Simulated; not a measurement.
# CsK2: a trial structure relaxed, part 2 of 2

Where does CsK2 go from the start given, TbCd2 type (P6/mmm, No. 191)?

DFT PBE, scalar-relativistic, plane waves, PAW.

## Step 4: Relaxing cell and atoms

input.yaml

```yaml
crystal:
  lattice:
    - [7.7040879835, 0.0, 0.0]
    - [-3.8520439917, 6.6719359067, 0.0]
    - [0.0, 0.0, 5.0995820379]
  atoms:
    - { symbol: K, position: [0.3333333333, 0.6666666667, 0.5] }
    - { symbol: K, position: [0.6666666667, 0.3333333333, 0.5] }
    - { symbol: Cs, position: [0.0, 0.0, 0.0] }
basis:
  ecutwfc: 420
kpoints:
  mp_grid: { grid: [6, 6, 10] }
hamiltonian:
  xc: pbe
scf:
  occupations: { method: gaussian, width: 0.1 }
output:
  forces: true
  stress: true
  eigenvalues: true
relax:
  adjacent_minimum: "off"
  f_tol: 0.01
  max_steps: 80
  cell: { stress_tol: 0.05 }
```

Launch:

```console
dft run input.yaml --threads 1 --pin off --max-ram 2560MiB --backend cpu --events-out ev --progress --plain --runs-dir out
```

The log of the run, cut to the lines that bear on the results:

```text
Warning: RAYON_NUM_THREADS=1 ignored (pool sized by the plan → 1); use --threads N
[...]
Pseudopotentials: kind: paw
Pseudopotential: K, paw, valence charge 9, recommended cutoff 420 eV (normal), K.paw
Pseudopotential: Cs, paw, valence charge 9, recommended cutoff 420 eV (normal), Cs.paw
Functional definition: PBE
[...]
Crystal: 3 atoms, lattice volume = 262.125 Å³
Basis set: ecut = 420 eV, 5123 PW (Γ), exchange–correlation on 108×108×72 points (8 copies of the dense FFT grid, shifted against one another)
Bands: 18, of which v1, the nominal top of the filled ones, is band 14 counted from 1 (13 counted from 0)
Symmetry: 24 space group operations
Space group: P6/mmm (ITA 191), of the structure as read, at distance tolerance 6.4e-5 Å
k-points: 42 of 360
[...]
SCF iter   1: F=—  HF=-8746.294856 eV  |F-HF|=—  |Δ(HF+E_count)|=         —  Δρ=6.82e-4  dr2=7.68e-3  ethr=1.77e-3  ⟨swp⟩=6.4  Hψ=4250  notcnv=0
[...]
       -0.022133      -0.000000       0.000000
       -0.000000      -0.022133       0.000000
        0.000000       0.000000      -0.031706
  P = ⅓ Tr σ = -0.0253 GPa (-0.253 kbar)
--- Band table (eV; the first three rows and the last of 42) ---
  k-point 0: bands = ["-30.3199", "-30.3170", "-21.8391", "-13.8185", "-13.8185", "-13.7877", "-13.7860", "-13.7860", "-13.7812", "-8.6470", "-8.6470", "-8.5853", "-0.0419", "2.6870", "2.6870", "2.9175", "3.3348", "3.3348"]
[...]
--- Relaxed structure (3 steps of the walk, 3 accepted, 1 SCFs on fresh bases) ---
  F+E_penalty+E_count = -8746.29858220 eV   max|allowed force component| = 2.602e-18 eV/Å   (the final SCF, on the basis selected at the relaxed cell)
  cell:  # Å, volume = 265.7922 Å³
    - [7.883503608003825, -2.95396775593095e-11, 0.0]
    - [-3.9417518039763304, 6.827314395372362, 0.0]
    - [0.0, 0.0, 4.938249879002514]
  atoms:
    - { symbol: K, position: [0.33333333333333326, 0.6666666666666664, 0.5] }
    - { symbol: K, position: [0.6666666666666666, 0.33333333333333326, 0.5] }
    - { symbol: Cs, position: [-6.210380720162903e-36, -2.004592623470393e-36, 0.0] }
```

It took 41 s on 1 thread of Arm Neoverse V2, shared host; peak memory 0.53 GiB.

Step by step:

| step | energy from step 1 (eV/cell) | largest force component (eV/Å) | pressure (GPa) | volume (Å³) |
| --- | --- | --- | --- | --- |
| 1 | 0.0000 | 0.0000 | 0.04 | 262.12 |
| 2 | -0.0007 | 0.0000 | 0.03 | 262.42 |
| 3 | -0.0058 | 0.0000 | -0.03 | 265.79 |
| 4 | -0.0058 | 0.0000 | -0.03 | 265.79 |

Step 1 is the start. Step 4 repeats the geometry before it on a plane-wave basis chosen anew for that cell, so its energy need not be comparable with the rows above.

|  | before | after | change |
| --- | --- | --- | --- |
| a (Å) | 7.704 | 7.884 | +2.3 % |
| b (Å) | 7.704 | 7.884 | +2.3 % |
| c (Å) | 5.100 | 4.938 | -3.2 % |
| volume (Å³/atom) | 87.37 | 88.60 | +1.4 % |
| shortest distance (Å) | 4.448 | 4.552 | +2.3 % |
| space group (0.01 Å) | P6/mmm | P6/mmm | same |

Forces and stress were held to the start's 24 operations: a distortion of lower symmetry was not tested.

## Step 5: Changed: mp_grid.grid [9, 9, 15], dr2_threshold 1.0e-05

input.yaml

```yaml
crystal:
  lattice:
    - [7.883503608, 0.0, 0.0]
    - [-3.941751804, 6.8273143954, 0.0]
    - [0.0, 0.0, 4.938249879]
  atoms:
    - { symbol: K, position: [0.3333333333, 0.6666666667, 0.5] }
    - { symbol: K, position: [0.6666666667, 0.3333333333, 0.5] }
    - { symbol: Cs, position: [0.0, 0.0, 0.0] }
basis:
  ecutwfc: 420
kpoints:
  mp_grid: { grid: [9, 9, 15] }
hamiltonian:
  xc: pbe
scf:
  occupations: { method: gaussian, width: 0.1 }
  convergence: { dr2_threshold: 1.0e-05 }
output:
  forces: true
  eigenvalues: true
  stress: true
```

Launch:

```console
dft run input.yaml --threads 1 --pin off --max-ram 2560MiB --backend cpu --events-out ev --progress --plain --runs-dir out
```

The log of the run, cut to the lines that bear on the results:

```text
Warning: scf.convergence.dr2_threshold = 1e-5 eV is looser than this run's default, which is 1e-7 eV or tighter. The error in the forces grows as the threshold's square root, so leave the key out unless less accurate forces are enough
Warning: output.stress: scf.convergence.dr2_threshold = 1e-5 eV is looser than the 3e-10 eV advised for a printed stress (1e-10 eV for each atom of the cell: 3). What an SCF threshold leaves in a stress goes as its square root, and in the free energy as the threshold itself, and one [...]
Warning: RAYON_NUM_THREADS=1 ignored (pool sized by the plan → 1); use --threads N
[...]
[... 4 set-up lines as earlier in the session ...]
[...]
Crystal: 3 atoms, lattice volume = 265.792 Å³
Basis set: ecut = 420 eV, 5207 PW (Γ), exchange–correlation on 108×108×72 points (8 copies of the dense FFT grid, shifted against one another)
Bands: 18, of which v1, the nominal top of the filled ones, is band 14 counted from 1 (13 counted from 0)
[... 2 set-up lines as earlier in the session ...]
k-points: 96 of 1215
[...]
SCF iter   1: F=—  HF=-8746.304312 eV  |F-HF|=—  |Δ(HF+E_count)|=         —  Δρ=7.01e-4  dr2=9.64e-3  ethr=1.77e-3  ⟨swp⟩=6.5  Hψ=9831  notcnv=0
[...]
SCF iter   6: F=-8746.301714 eV  HF=-8746.301714 eV  |F-HF|=3.20e-7  |Δ(HF+E_count)|=   3.53e-6  Δρ=9.20e-6  dr2=6.47e-7  ethr=2.79e-8  ⟨swp⟩=6.5  Hψ=9555  notcnv=0
[...]
SCF converged after 6 iterations
Free energy (F): -8746.301714 eV
[...]
E sigma→0 (E₀):  -8746.295254 eV
Entropy (-TS):   -0.012920 eV (-4.307 meV/atom)
Fermi energy:    1.882517 eV
[...]
--- Forces (eV/Å), atoms counted from 1 ---
  atom   1  K     -0.00000000    -0.00000000     0.00000000
  atom   2  K     -0.00000000     0.00000000     0.00000000
  atom   3  Cs     0.00000000    -0.00000000     0.00000000
[...]
--- Stress (GPa, compression-positive) ---
       -0.019398       0.000000       0.000000
       -0.000000      -0.019398       0.000000
        0.000000       0.000000      -0.038186
  P = ⅓ Tr σ = -0.0257 GPa (-0.257 kbar)
--- Band table (eV; the first three rows and the last of 96) ---
  k-point 0: bands = ["-30.3202", "-30.3173", "-21.8386", "-13.8186", "-13.8186", "-13.7884", "-13.7861", "-13.7861", "-13.7819", "-8.6465", "-8.6465", "-8.5850", "-0.0419", "2.6868", "2.6868", "2.9188", "3.3348", "3.3348"]
[...]
```

It took 20 s on 1 thread of Arm Neoverse V2, shared host; peak memory 0.66 GiB.

| run | ending | energy change | pressure (GPa) | gap (eV) | force (eV/Å) | cycles | time |
| --- | --- | --- | --- | --- | --- | --- | --- |
| step 4 | converged | 0 | 0.0 | 0.00 | 0.00 | - | 41 s |
| variant | converged | -1.0 meV/atom | 0.0 | 0.00 | 0.00 | 6 | 20 s |

Changing the k-point mesh and convergence setting moves the energy by -1.0 meV/atom. The energy is not variational in the mesh, so the sign tells nothing. Of the settings changed, the mesh is the one that moves energies this far.

## Step 6: Results

This closing draws on all 2 parts. Changes of volume or cell count from the first structure of part 1.

Formation energies count from the elements, computed with the same settings in runs not shown here.

```
                          quantity                                                                       value
                              cell  a = 7.884 Å, b = 7.884 Å, c = 4.938 Å, α = 90.00°, β = 90.00°, γ = 120.00°
                       space group                                                            P6/mmm (No. 191)
                            volume                                                               88.60 Å³/atom
                   gap on the mesh                                                                none (metal)
formation energy from the elements                                                              +0.014 eV/atom
```

The space group stayed P6/mmm, and from the first guess the volume went from 36.64 to 88.60 Å³/atom. The formation energy of +0.01 eV/atom is positive, so the elements lie lower than this structure; another structure of the compound can lie lower.
